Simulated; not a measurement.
**HF/3-21G run of C2H7BO (SMILES CBOC)**

Aim: the vertical singlet–triplet gap of C2H7BO at HF/3-21G, from 2 runs. 

The calculation is run with an electronic-structure code.

62 further runs of the same task are left out: 62 set aside as unsound or not needed. Runs told in other sessions of the task aren't counted.

### 1 The structure to begin with

C2H7BO: 11 atoms, total charge 0, spin state singlet. SMILES: `CBOC`. The coordinates come from a PBE0-D4/def2-TZVP relaxation. This is one conformer, not always the lowest.

Bond lengths: C1–B2 1.560 Å, B2–O3 1.348 Å, O3–C4 1.411 Å, C1–H5 1.091 Å, C1–H6 1.096 Å, C1–H7 1.096 Å, B2–H8 1.208 Å, C4–H9 1.092 Å, C4–H10 1.094 Å, C4–H11 1.092 Å. Some angles: C1–B2–O3 119.6°, B2–O3–C4 122.3°, C1–B2–H8 122.0°, O3–B2–H8 118.4°, B2–C1–H5 113.4°, B2–C1–H6 110.3°, B2–C1–H7 110.1°, O3–C4–H9 109.0°, O3–C4–H10 111.4°, O3–C4–H11 109.1°.

### 2 A single-point energy at HF/3-21G

File molecule.yaml:

```yaml
crystal:
  periodic: [false, false, false]
  atoms:
    - {symbol: C, position_ang: [-1.306200, 1.341700, -0.364700]}
    - {symbol: B, position_ang: [-0.434700, 0.206700, 0.257100]}
    - {symbol: O, position_ang: [0.626600, -0.267100, -0.425200]}
    - {symbol: C, position_ang: [1.454400, -1.289700, 0.083900]}
    - {symbol: H, position_ang: [-0.966000, 1.657000, -1.352600]}
    - {symbol: H, position_ang: [-2.351400, 1.021300, -0.437600]}
    - {symbol: H, position_ang: [-1.315700, 2.214600, 0.297900]}
    - {symbol: H, position_ang: [-0.678700, -0.268200, 1.340800]}
    - {symbol: H, position_ang: [1.446400, -2.133000, -0.610100]}
    - {symbol: H, position_ang: [1.113800, -1.626100, 1.067400]}
    - {symbol: H, position_ang: [2.476800, -0.914200, 0.163700]}
basis:
  gaussian:
    orbitals: 3-21G.json
output: {orbitals: {seedname: orbitals}}
accuracy: high
hamiltonian:
  xc: hf
```

The basis set 3-21G is read from a file made from the Basis Set Exchange's data (not shown).

Run with:

```console
$ dft run molecule.yaml --threads 1 --pin off --max-ram 3480MiB --events-out events.jsonl --progress --plain --runs-dir runs
```

The log of the run:

```text
Warning: RAYON_NUM_THREADS=1 ignored (pool sized by the plan → 1); use --threads N
Functional definition: HF
  name "HF"
  exchange = exact_x
  correlation = 0
1185 factors; integrals over basis functions are off by at most 8.8e-9 eV
mean field evaluation 1: about -4853.1041 eV, gradient 2.7e1 eV
mean field evaluation 2: about -4853.0871 eV, gradient 2.7e1 eV
mean field evaluation 4: about -4854.8445 eV, gradient 3.1e0 eV
mean field evaluation 8: about -4854.8671 eV, gradient 7.0e-5 eV
mean field -4854.86705267 eV, -178.4130734384 hartree, gradient 2.8e-8 eV, S^2 0.000000; 0 other end points of the search recorded, 0 dependent functions left out
reference -4854.86705267 eV, -178.4130734384 hartree; 16, 16 occupied and 34, 34 virtual orbitals, 1185 factors
Total energy: -4854.86705267 eV, -178.4130734384 hartree
```


### 3 The triplet at the same level

File molecule.yaml:

```yaml
crystal:
  periodic: [false, false, false]
  atoms:
    - symbol: C
      position_ang: [-1.306200, 1.341700, -0.364700]
    - symbol: B
      position_ang: [-0.434700, 0.206700, 0.257100]
    - symbol: O
      position_ang: [0.626600, -0.267100, -0.425200]
    - symbol: C
      position_ang: [1.454400, -1.289700, 0.083900]
    - symbol: H
      position_ang: [-0.966000, 1.657000, -1.352600]
    - symbol: H
      position_ang: [-2.351400, 1.021300, -0.437600]
    - symbol: H
      position_ang: [-1.315700, 2.214600, 0.297900]
    - symbol: H
      position_ang: [-0.678700, -0.268200, 1.340800]
    - symbol: H
      position_ang: [1.446400, -2.133000, -0.610100]
    - symbol: H
      position_ang: [1.113800, -1.626100, 1.067400]
    - symbol: H
      position_ang: [2.476800, -0.914200, 0.163700]
basis:
  gaussian:
    orbitals: 3-21G.json
magnetization:
  spin_polarized: true
  initial_magnetization: 2
hamiltonian:
  xc: hf
accuracy: high
output: {orbitals: {seedname: orbitals}}
```

The basis set 3-21G is read from a file made from the Basis Set Exchange's data (not shown).

Run with:

```console
$ dft run molecule.yaml --threads 1 --pin off --max-ram 3480MiB --events-out events.jsonl --progress --plain --runs-dir runs
```

The log of the run:

```text
Warning: RAYON_NUM_THREADS=1 ignored (pool sized by the plan → 1); use --threads N
[... 4 set-up lines as earlier in the session ...]
1185 factors; integrals over basis functions are off by at most 8.8e-9 eV
mean field evaluation 1: about -4845.4571 eV, gradient 1.7e1 eV
mean field evaluation 2: about -4845.8968 eV, gradient 1.7e1 eV
mean field evaluation 4: about -4847.6182 eV, gradient 2.9e0 eV
mean field evaluation 8: about -4847.6668 eV, gradient 3.3e-1 eV
mean field evaluation 16: about -4847.6726 eV, gradient 8.5e-2 eV
mean field evaluation 32: about -4848.1479 eV, gradient 7.6e-3 eV
mean field evaluation 64: about -4847.8591 eV, gradient 3.3e0 eV
mean field evaluation 96: about -4847.6472 eV, gradient 3.3e-1 eV
mean field evaluation 128: about -4846.0133 eV, gradient 4.0e0 eV
mean field -4848.14789961 eV, -178.1661491179 hartree, gradient 2.4e-8 eV, S^2 2.020953; 2 other end points of the search recorded, 0 dependent functions left out
reference -4848.14789961 eV, -178.1661491179 hartree; 17, 15 occupied and 33, 35 virtual orbitals, 1185 factors
Total energy: -4848.14789961 eV, -178.1661491179 hartree
```


### 4 What came out

At HF/3-21G:

```
                                        quantity          value
                           singlet: total energy  -178.41307 Eh
                            singlet: HOMO energy      -11.79 eV
                            singlet: LUMO energy        4.65 eV
                          singlet: HOMO–LUMO gap       16.44 eV
                           triplet: total energy  -178.16615 Eh
     triplet: HOMO energy (highest over α and β)       -4.64 eV
      triplet: LUMO energy (lowest over α and β)       -0.66 eV
                                   triplet: ⟨S²⟩          2.021
vertical energy of the triplet above the singlet       6.719 eV
```

In words: At this shape the triplet lies 6.72 eV (155 kcal/mol) above the singlet.

Cost: of two timed runs behind this (inputs of 11 atoms), the shorter took 0.42 s of wall time and the longer 1.6 s, on one thread of Arm Neoverse V2. The hosts were shared, so the times are rough. The program was a development build.
